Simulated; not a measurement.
# LiMgSnAu: a trial structure relaxed, part 2 of 2

Where does LiMgSnAu go from the start given, LaNiPO type (P4/nmm, No. 129)?

DFT PBE, scalar-relativistic, plane waves, PAW. Earlier steps stand in the parts before.

## (4) Full relaxation

Contents of input.yaml:

```yaml
crystal:
  lattice:
    - [4.4226739359, 0.0, 0.0]
    - [0.0, 4.4226739359, 0.0]
    - [0.0, 0.0, 8.1149060736]
  atoms:
    - { symbol: Li, position: [0.0, 0.0, 0.5] }
    - { symbol: Li, position: [0.5, 0.5, 0.5] }
    - { symbol: Mg, position: [0.5, 0.0, 0.217594755] }
    - { symbol: Mg, position: [0.0, 0.5, 0.782405245] }
    - { symbol: Sn, position: [0.5, 0.0, 0.7384295979] }
    - { symbol: Sn, position: [0.0, 0.5, 0.2615704021] }
    - { symbol: Au, position: [0.0, 0.0, 0.0] }
    - { symbol: Au, position: [0.5, 0.5, 0.0] }
basis:
  ecutwfc: 420
kpoints:
  mp_grid: { grid: [8, 8, 6] }
hamiltonian:
  xc: pbe
scf:
  occupations: { method: gaussian, width: 0.1 }
output:
  forces: true
  stress: true
  eigenvalues: true
  write_density: true
  write_potential: true
  elf: true
  volumetric_format: npy
relax:
  adjacent_minimum: "off"
  f_tol: 0.01
  max_steps: 80
  cell: { stress_tol: 0.05 }
```

Launch:

```
$ dft run input.yaml --threads 1 --pin off --max-ram 2560MiB --backend cpu --events-out ev --progress --plain --runs-dir out
```

The log of the run:

```text
Warning: RAYON_NUM_THREADS=1 ignored (pool sized by the plan → 1); use --threads N
Engine: dft, aarch64-unknown-linux-gnu
Pseudopotentials: kind: paw
Pseudopotential: Li, paw, valence charge 3, recommended cutoff 420 eV (normal), Li.paw
Pseudopotential: Mg, paw, valence charge 10, recommended cutoff 420 eV (normal), Mg.paw
Pseudopotential: Sn, paw, valence charge 14, recommended cutoff 420 eV (normal), Sn.paw
Pseudopotential: Au, paw, valence charge 19, recommended cutoff 420 eV (normal), Au.paw
Functional definition: PBE
  parameter kappa = 0.804
  parameter beta = 0.06672455060314922
  exchange = pbe_x(kappa = kappa, mu = beta*pi^2/3)
  correlation = pbe_c(beta = beta)
Crystal: 8 atoms, lattice volume = 158.728 Å³
Basis set: ecut = 420 eV, 3099 PW (Γ), exchange–correlation on 60×60×120 points (8 copies of the dense FFT grid, shifted against one another)
Bands: 56, of which v1, the nominal top of the filled ones, is band 46 counted from 1 (45 counted from 0)
Symmetry: 16 space group operations
Space group: P4/nmm (ITA 129), of the structure as read, at distance tolerance 5.4e-5 Å
k-points: 60 of 384
Non-local potential: Li, projectors of the file, l = 0: 3, l = 1: 2, l = 2: 1
Non-local potential: Mg, projectors of the file, l = 0: 3, l = 1: 2, l = 2: 1
Non-local potential: Sn, projectors of the file, l = 0: 2, l = 1: 2, l = 2: 2, l = 3: 2
Non-local potential: Au, projectors of the file, l = 0: 3, l = 1: 2, l = 2: 2, l = 3: 1
PAW form: soft (Blöchl's): semilocal exchange-correlation on the pseudo side does not see the compensation charge
PAW one-centre angular grid: Li, 110 points (default); XC on 64 Gauss nodes
PAW one-centre angular grid: Mg, 110 points (default); XC on 64 Gauss nodes
PAW one-centre angular grid: Sn, 590 points (default); XC on 64 Gauss nodes
PAW one-centre angular grid: Au, 590 points (default); XC on 64 Gauss nodes
Initial density: superposition of atomic densities (neutral atoms: chi_scale 0, normalization atom), corrected by the library's trained network
Initial wavefunctions: pseudopotential atomic-orbital guess
Functional: x = pbe(κ = 0.804, μ = 0.2195149727645171), c = pbe(β = 0.06672455060314922)
SCF iter   1: F=—  HF=-42606.467015 eV  |F-HF|=—  |Δ(HF+E_count)|=         —  Δρ=2.01e-3  dr2=1.85e-2  ethr=1.77e-3  ⟨swp⟩=8.5  Hψ=14287  notcnv=0  defer=24
preconditioner: auto → Kerker (q_TF=auto, 2.491 Å⁻¹)  [metal: Δε(μ)=0.022 eV  Ē_g=13.728 eV  σ=0.100 eV  W_gap=0.12  n_scr=38 (ndim 8)  ℏωp=22.1 eV  f_vac=0.000  D(μ)=3.23/eV (n_scr^D=16)]
SCF iter   2: F=—  HF=-42606.465511 eV  |F-HF|=—  |Δ(HF+E_count)|=   1.50e-3  Δρ=1.35e-3  dr2=8.44e-3  ethr=2.02e-5  ⟨swp⟩=1.9  Hψ=4608  notcnv=0  defer=25
SCF iter   3: F=—  HF=-42606.463772 eV  |F-HF|=—  |Δ(HF+E_count)|=   1.74e-3  Δρ=3.39e-4  dr2=3.93e-4  ethr=9.17e-6  ⟨swp⟩=2.0  Hψ=4167  notcnv=0  defer=25
SCF iter   4: F=—  HF=-42606.463673 eV  |F-HF|=—  |Δ(HF+E_count)|=   9.85e-5  Δρ=1.14e-4  dr2=2.97e-5  ethr=4.27e-7  ⟨swp⟩=2.0  Hψ=4817  notcnv=0  defer=25
SCF iter   5: F=—  HF=-42606.463724 eV  |F-HF|=—  |Δ(HF+E_count)|=   5.05e-5  Δρ=2.95e-5  dr2=3.00e-6  ethr=3.22e-8  ⟨swp⟩=2.0  Hψ=4219  notcnv=0  defer=25
SCF iter   6: F=—  HF=-42606.463723 eV  |F-HF|=—  |Δ(HF+E_count)|=   3.55e-7  Δρ=1.09e-5  dr2=3.66e-7  ethr=3.26e-9  ⟨swp⟩=2.2  Hψ=4314  notcnv=0  defer=25
SCF iter   7: F=-42606.463723 eV  HF=-42606.463723 eV  |F-HF|=4.21e-8  |Δ(HF+E_count)|=   7.99e-8  Δρ=4.06e-6  dr2=5.09e-8  ethr=1.09e-10  ⟨swp⟩=14.8  Hψ=25440  notcnv=0
SCF 1 converged in 7 iterations: F = -42606.463723 eV  dr2 = 5.09e-8
relax step   1: F+E_penalty+E_count = -42606.46372310 eV  Δ(F+E_penalty+E_count) = +0.000e0 eV  max|allowed force component| = 1.272e-1 eV/Å  Δτ_max = 0.0000 Å  P = +0.577 GPa  Ω = 158.728 Å³  (7 SCF iters, dr2 threshold 1.00e-7 eV, accepted)
[... from here on, the SCF cycles and remarks between the steps are left out ...]
relax step   2: F+E_penalty+E_count = -42606.48715290 eV  Δ(F+E_penalty+E_count) = -2.343e-2 eV  max|allowed force component| = 4.144e-2 eV/Å  Δτ_max = 0.0693 Å  P = -0.124 GPa  Ω = 162.704 Å³  energy of the carried Pulay correction = -6.141e-4 eV  (7 SCF iters, dr2 threshold 8.00e-7 eV, accepted)
relax step   3: F+E_penalty+E_count = -42606.49587033 eV  Δ(F+E_penalty+E_count) = -8.717e-3 eV  max|allowed force component| = 1.975e-2 eV/Å  Δτ_max = 0.0124 Å  P = -0.210 GPa  Ω = 162.950 Å³  energy of the carried Pulay correction = -6.517e-4 eV  (5 SCF iters, dr2 threshold 8.00e-7 eV, accepted)
relax step   4: F+E_penalty+E_count = -42606.51768636 eV  Δ(F+E_penalty+E_count) = -2.182e-2 eV  max|allowed force component| = 5.698e-2 eV/Å  Δτ_max = 0.0195 Å  P = +0.335 GPa  Ω = 160.927 Å³  energy of the carried Pulay correction = -3.415e-4 eV  (6 SCF iters, dr2 threshold 8.00e-7 eV, accepted)
relax step   5: F+E_penalty+E_count = -42606.57866786 eV  Δ(F+E_penalty+E_count) = -6.098e-2 eV  max|allowed force component| = 1.762e-2 eV/Å  Δτ_max = 0.0425 Å  P = -0.051 GPa  Ω = 160.378 Å³  energy of the carried Pulay correction = -2.568e-4 eV  (6 SCF iters, dr2 threshold 7.12e-7 eV, accepted)
relax step   6: F+E_penalty+E_count = -42606.71519584 eV  Δ(F+E_penalty+E_count) = -1.365e-1 eV  max|allowed force component| = 1.048e-1 eV/Å  Δτ_max = 0.0196 Å  P = -0.011 GPa  Ω = 158.256 Å³  energy of the carried Pulay correction = +7.393e-5 eV  (7 SCF iters, dr2 threshold 8.00e-7 eV, accepted)
relax step   7: F+E_penalty+E_count = -42606.89714368 eV  Δ(F+E_penalty+E_count) = -1.819e-1 eV  max|allowed force component| = 1.901e-1 eV/Å  Δτ_max = 0.0399 Å  P = +0.075 GPa  Ω = 155.116 Å³  energy of the carried Pulay correction = +5.715e-4 eV  (7 SCF iters, dr2 threshold 8.00e-7 eV, accepted)
relax step   8: F+E_penalty+E_count = -42606.99941673 eV  Δ(F+E_penalty+E_count) = -1.023e-1 eV  max|allowed force component| = 7.513e-2 eV/Å  Δτ_max = 0.0746 Å  P = +0.875 GPa  Ω = 150.653 Å³  energy of the carried Pulay correction = +1.296e-3 eV  (7 SCF iters, dr2 threshold 8.00e-7 eV, accepted)
relax step   9: F+E_penalty+E_count = -42606.67392783 eV  Δ(F+E_penalty+E_count) = +3.255e-1 eV  max|allowed force component| = 1.392e0 eV/Å  Δτ_max = 0.1954 Å  P = +2.014 GPa  Ω = 153.609 Å³  energy of the carried Pulay correction = +8.138e-4 eV  (8 SCF iters, dr2 threshold 8.00e-7 eV, rejected (line search))
relax step  10: F+E_penalty+E_count = -42606.98142734 eV  Δ(F+E_penalty+E_count) = +1.799e-2 eV  max|allowed force component| = 9.198e-2 eV/Å  Δτ_max = 0.0455 Å  P = -0.812 GPa  Ω = 155.962 Å³  energy of the carried Pulay correction = +4.364e-4 eV  (11 SCF iters, rejected (line search))
relax step  11: F+E_penalty+E_count = -42606.98130548 eV  Δ(F+E_penalty+E_count) = +1.811e-2 eV  max|allowed force component| = 2.966e-1 eV/Å  Δτ_max = 0.0444 Å  P = -1.178 GPa  Ω = 155.196 Å³  energy of the carried Pulay correction = +5.586e-4 eV  (11 SCF iters, rejected (line search))
relax step  12: F+E_penalty+E_count = -42607.00685034 eV  Δ(F+E_penalty+E_count) = -7.434e-3 eV  max|allowed force component| = 4.173e-3 eV/Å  Δτ_max = 0.0155 Å  P = +0.030 GPa  Ω = 152.947 Å³  energy of the carried Pulay correction = +9.209e-4 eV  (10 SCF iters, accepted)
relax step  13: F+E_penalty+E_count = -42607.02691953 eV  Δ(F+E_penalty+E_count) = -2.007e-2 eV  max|allowed force component| = 5.013e-3 eV/Å  Δτ_max = 0.0000 Å  P = +0.301 GPa  Ω = 152.947 Å³  stress off target by 4.48e-1 GPa  SCF on the basis re-selected at this cell (its energy is not comparable with the rows above)  (8 SCF iters)
relax step  14: F+E_penalty+E_count = -42607.02887275 eV  Δ(F+E_penalty+E_count) = -1.953e-3 eV  max|allowed force component| = 7.988e-3 eV/Å  Δτ_max = 0.0067 Å  P = +0.021 GPa  Ω = 153.829 Å³  energy of the carried Pulay correction = -1.442e-4 eV  (6 SCF iters, dr2 threshold 5.01e-7 eV, accepted)
relax step  15: F+E_penalty+E_count = -42607.02893427 eV  Δ(F+E_penalty+E_count) = -6.152e-5 eV  max|allowed force component| = 1.929e-4 eV/Å  Δτ_max = 0.0018 Å  P = -0.002 GPa  Ω = 153.926 Å³  energy of the carried Pulay correction = -1.594e-4 eV  (6 SCF iters, dr2 threshold 7.48e-9 eV, accepted)
relax step  16: F+E_penalty+E_count = -42607.02909248 eV  Δ(F+E_penalty+E_count) = -1.582e-4 eV  max|allowed force component| = 1.817e-4 eV/Å  Δτ_max = 0.0000 Å  P = -0.003 GPa  Ω = 153.926 Å³  stress off target by 4.93e-3 GPa  SCF on the basis re-selected at this cell (its energy is not comparable with the rows above)  (5 SCF iters)
basis re-selected at this cell: Δ(F+E_penalty+E_count) = -1.582e-4 eV, ΔP = -0.000 GPa vs the last step (what re-selecting the basis moved, of the pressure what is left beyond the Pulay correction that the steps carried, after the strain that the cell walked since its last selection, with what the two solves' SCF thresholds leave and, on support functions, any second-order correction that the steps lacked; it is no measure of the basis error at this ecutwfc). This SCF's stress stands 4.93e-3 GPa from its target on what of the cell is left free (relax.cell.stress_tol is 5.00e-2 GPa) and its largest allowed force component is 1.82e-4 eV/Å (relax.f_tol is 1.00e-2 eV/Å): within both
SCF converged after 5 iterations
Free energy (F): -42607.029092 eV
Harris-Foulkes:  -42607.029092 eV  (|F-HF|=2.91e-11)
Internal energy: -42607.024025 eV  (E = F + TS)
E sigma→0 (E₀):  -42607.026559 eV
Entropy (-TS):   -0.005068 eV (-0.633 meV/atom)
Fermi energy:    10.846341 eV
--- Per-component energies (eV) ---
  E_band       = -1714.460763
  E_kinetic    = 1780.092242
  E_local      = -10693.008682  (includes V_loc(G=0)·N_el)
  E_nonlocal   = 204.413651
  E_hartree    = 4680.245212
  E_xc         = -1301.683226
  E_vxc        = -846.866460  (∫ρ·V_xc dr)
  E_paw        = -28314.765123  (= ΣΔE_a)
  E_vpaw       = -1519.584558  (= ΣTr[D̂ρ^β])
  E_aug_tail   = 0.002869  (compensation charges beyond the density's cutoff)
  E_ewald      = -8962.320969
  E_smearing   = -0.005068  (= −TS)
  E_closure    = -0.000000  (closes the sum)
  Σ components = -42607.029092   (vs F -42607.029092, Δ=0.00e0)
--- Forces (eV/Å), atoms counted from 1 ---
  atom   1  Li    -0.00000000    -0.00000000     0.00000000
  atom   2  Li     0.00000000     0.00000000    -0.00000000
  atom   3  Mg     0.00000000    -0.00000000    -0.00018171
  atom   4  Mg    -0.00000000     0.00000000     0.00018171
  atom   5  Sn    -0.00000000     0.00000000     0.00003160
  atom   6  Sn     0.00000000    -0.00000000    -0.00003160
  atom   7  Au     0.00000000    -0.00000000    -0.00000000
  atom   8  Au    -0.00000000     0.00000000     0.00000000
  max |Σ_I F_I| component: 6.94e-18 eV/Å
--- Stress (GPa, compression-positive) ---
       -0.001759       0.000000      -0.000000
        0.000000      -0.001759       0.000000
       -0.000000       0.000000      -0.004934
  P = ⅓ Tr σ = -0.0028 GPa (-0.028 kbar)
--- Band table (eV; the first three rows and the last of 60) ---
  k-point 0: bands = ["-95.2132", "-95.2130", "-65.5500", "-65.5499", "-46.6407", "-46.6407", "-46.6371", "-46.6361", "-46.6342", "-46.6342", "-35.6525", "-35.6503", "-32.3044", "-32.3043", "-32.3043", "-32.3042", "-32.3042", "-32.3042", "-10.5777", "-10.5739", "-10.5655", "-10.5627", "-10.5627", "-10.5606", "-10.5588", "-10.5551", "-10.5551", "-10.5521", "1.1204", "3.1637", "5.1167", "5.5852", "5.6280", "5.6280", "5.6976", "6.3019", "6.3019", "6.3391", "6.5337", "7.1164", "7.3970", "7.9154", "7.9154", "8.9588", "9.2886", "10.9780", "12.0552", "12.0552", "12.5268", "12.7349", "12.8602", "12.8602", "14.5802", "14.5802", "16.6359", "16.7328"]
[... 3 lines left out ...]
--- Relaxed structure (14 steps of the walk, 11 accepted, 2 SCFs on fresh bases) ---
  F+E_penalty+E_count = -42607.02909248 eV   max|allowed force component| = 1.817e-4 eV/Å   (the final SCF, on the basis selected at the relaxed cell)
  cell:  # Å, volume = 153.9255 Å³
    - [5.057295372428565, 2.3597475989332512e-33, -3.264323743985116e-33]
    - [3.618279651697652e-33, 5.057295372428565, -3.303646638506552e-33]
    - [-5.556541043770037e-33, -6.061668248755838e-33, 6.018302889784023]
  atoms:
    - { symbol: Li, position: [-4.620041108933169e-34, 3.4361092831362025e-35, 0.5000000000000001] }
    - { symbol: Li, position: [0.5, 0.5, 0.5000000000000001] }
    - { symbol: Mg, position: [0.5, -2.0072321554954114e-35, 0.21957154057876868] }
    - { symbol: Mg, position: [-4.742499630222187e-34, 0.5, 0.7804284594212314] }
    - { symbol: Sn, position: [0.5, 1.7010441995720252e-36, 0.7237619249374663] }
    - { symbol: Sn, position: [-9.546260980443732e-34, 0.5, 0.27623807506253384] }
    - { symbol: Au, position: [1.6663423916116445e-33, -1.4628980116322464e-35, -1.3360625035608168e-20] }
    - { symbol: Au, position: [0.5, 0.5, -1.336062503560865e-20] }
```

It took 11 min on 1 thread of Arm Neoverse V1, shared host; peak memory 0.68 GiB.

Relaxation path:

```
step  E - E(step 1) (eV/cell)  largest force component (eV/Å)  pressure (GPa)  volume (Å³)
   1                   0.0000                          0.1272            0.58       158.73
   2                  -0.0234                          0.0414           -0.12       162.70
   3                  -0.0321                          0.0198           -0.21       162.95
   4                  -0.0540                          0.0570            0.33       160.93
   5                  -0.1149                          0.0176           -0.05       160.38
   6                  -0.2515                          0.1048           -0.01       158.26
   7                  -0.4334                          0.1901            0.07       155.12
   8                  -0.5357                          0.0751            0.87       150.65
   9                  -0.2102                          1.3918            2.01       153.61
  10                  -0.5177                          0.0920           -0.81       155.96
  11                  -0.5176                          0.2966           -1.18       155.20
  12                  -0.5431                          0.0042            0.03       152.95
  13                  -0.5632                          0.0050            0.30       152.95
  14                  -0.5652                          0.0080            0.02       153.83
  15                  -0.5652                          0.0002            0.00       153.93
  16                  -0.5654                          0.0002            0.00       153.93
```

Step 1 is the start. Steps 13, 16 each repeat the geometry before them on a plane-wave basis chosen anew, so the energy can jump there without any move. Steps 9, 10, 11 were tried and not accepted.

|  | before | after | change |
| --- | --- | --- | --- |
| a (Å) | 4.423 | 5.057 | +14.3 % |
| b (Å) | 4.423 | 5.057 | +14.3 % |
| c (Å) | 8.115 | 6.018 | -25.8 % |
| volume (Å³/atom) | 19.84 | 19.24 | -3.0 % |
| shortest distance (Å) | 2.830 | 2.853 | +0.8 % |
| space group (0.01 Å) | P4/nmm | P4/nmm | same |

The run keeps the 16 symmetry operations of the start, so it could not have lowered the symmetry.

Density in a lattice plane of the grid's cell (edges 5.06 and 6.02 Å, at 0.000 of the third edge), which holds Li and Mg and Sn and Au.

Values in e/Å³, 12 rows by 10 columns:
```
 7.47  3.62  0.50  0.21  0.26  0.33  0.26  0.21  0.50  3.62
 0.83  0.50  0.25  0.30  1.13  2.64  1.13  0.30  0.25  0.50
 0.17  0.15  0.18  0.49  4.76 14.46  4.76  0.49  0.18  0.15
 0.08  0.09  0.14  0.42  3.31  9.56  3.31  0.42  0.14  0.09
 1.10  0.16  0.10  0.22  0.59  1.06  0.59  0.22  0.10  0.16
 8.79  1.19  0.08  0.13  0.21  0.26  0.21  0.13  0.08  1.19
 1.10  0.15  0.06  0.09  0.13  0.15  0.13  0.09  0.06  0.15
 0.08  0.08  0.07  0.08  0.23  1.01  0.23  0.08  0.07  0.08
 0.17  0.15  0.11  0.11  3.80 23.73  3.80  0.11  0.11  0.15
 0.83  0.51  0.22  0.14  2.27 14.81  2.27  0.14  0.22  0.51
 7.47  3.62  0.53  0.17  0.15  0.29  0.15  0.17  0.53  3.62
15.03  7.33  0.81  0.19  0.14  0.14  0.14  0.19  0.81  7.33
```
Columns run along the first of these edges and rows up along the second, over one cell in 10 and 12 even steps from the bottom left corner. Atoms in the plane (fractional): Li at (1.00, 0.50), Mg at (0.50, 0.22), Sn at (0.50, 0.72), Au at (0.00, 1.00).

ELF in the same plane.

Ten even steps from ' ' (0.00) to '@' (0.99):
```
****++==--::------======------::--==++**
++++==--::::------------------::::--==++
==----::::----::::::::::::::----::::----
----::::------::::      ::::------::::--
--------------::          ::------------
::::----==----::          ::----==----::
    ..--====----::      ::----====--..  
::..  ..--++==----::::::----==++--..  ..
@@%%::  ::==++++==------==++++==::  ::%%
@@@@==  ..==++**************++==..  ==@@
@@%%::  ..--++****######****++--..  ::%%
::..    ..::------::::::------::..    ..
    ....::::::      ..      ::::::....  
::::------::    ::--==--::    ::------::
----------::  ..----::----..  ::--------
--------==--  ..----::----..  --==------
====----==--..  ::------::  ..--==----==
++++====--==::    ......    ::==--====++
****++==------::..      ..::------==++**
####++==--------------------------==++##
```
Columns run along the first of these edges and rows up along the second, over one cell in 20 and 20 even steps from the bottom left corner. Atoms in the plane (fractional): Li at (1.00, 0.50), Mg at (0.50, 0.22), Sn at (0.50, 0.72), Au at (0.00, 1.00).

Both are smooth fields of the valence electrons: close to the nuclei they are not physical.

Maxima of ELF outside the ion cores: 0.72 on the Mg–Sn line, 1.4 Å from Mg.

## (5) Results

The summary covers parts 1 to 2. Changes of volume or cell count from the first structure of part 1.

Formation energies count from the elements, computed with the same settings in runs not shown here.

| quantity | value |
| --- | --- |
| cell | a = 5.057 Å, b = 5.057 Å, c = 6.018 Å, α = 90.00°, β = 90.00°, γ = 90.00° |
| space group | P4/nmm (No. 129) |
| volume | 19.24 Å³/atom |
| gap on the mesh | none (metal) |
| formation energy from the elements | -0.372 eV/atom |

The space group stayed P4/nmm, and from the first guess the volume went from 16.91 to 19.24 Å³/atom. With -0.37 eV/atom it lies under the elements, which doesn't yet make it stable against other compounds of them. Spin-orbit coupling is left out for Au.
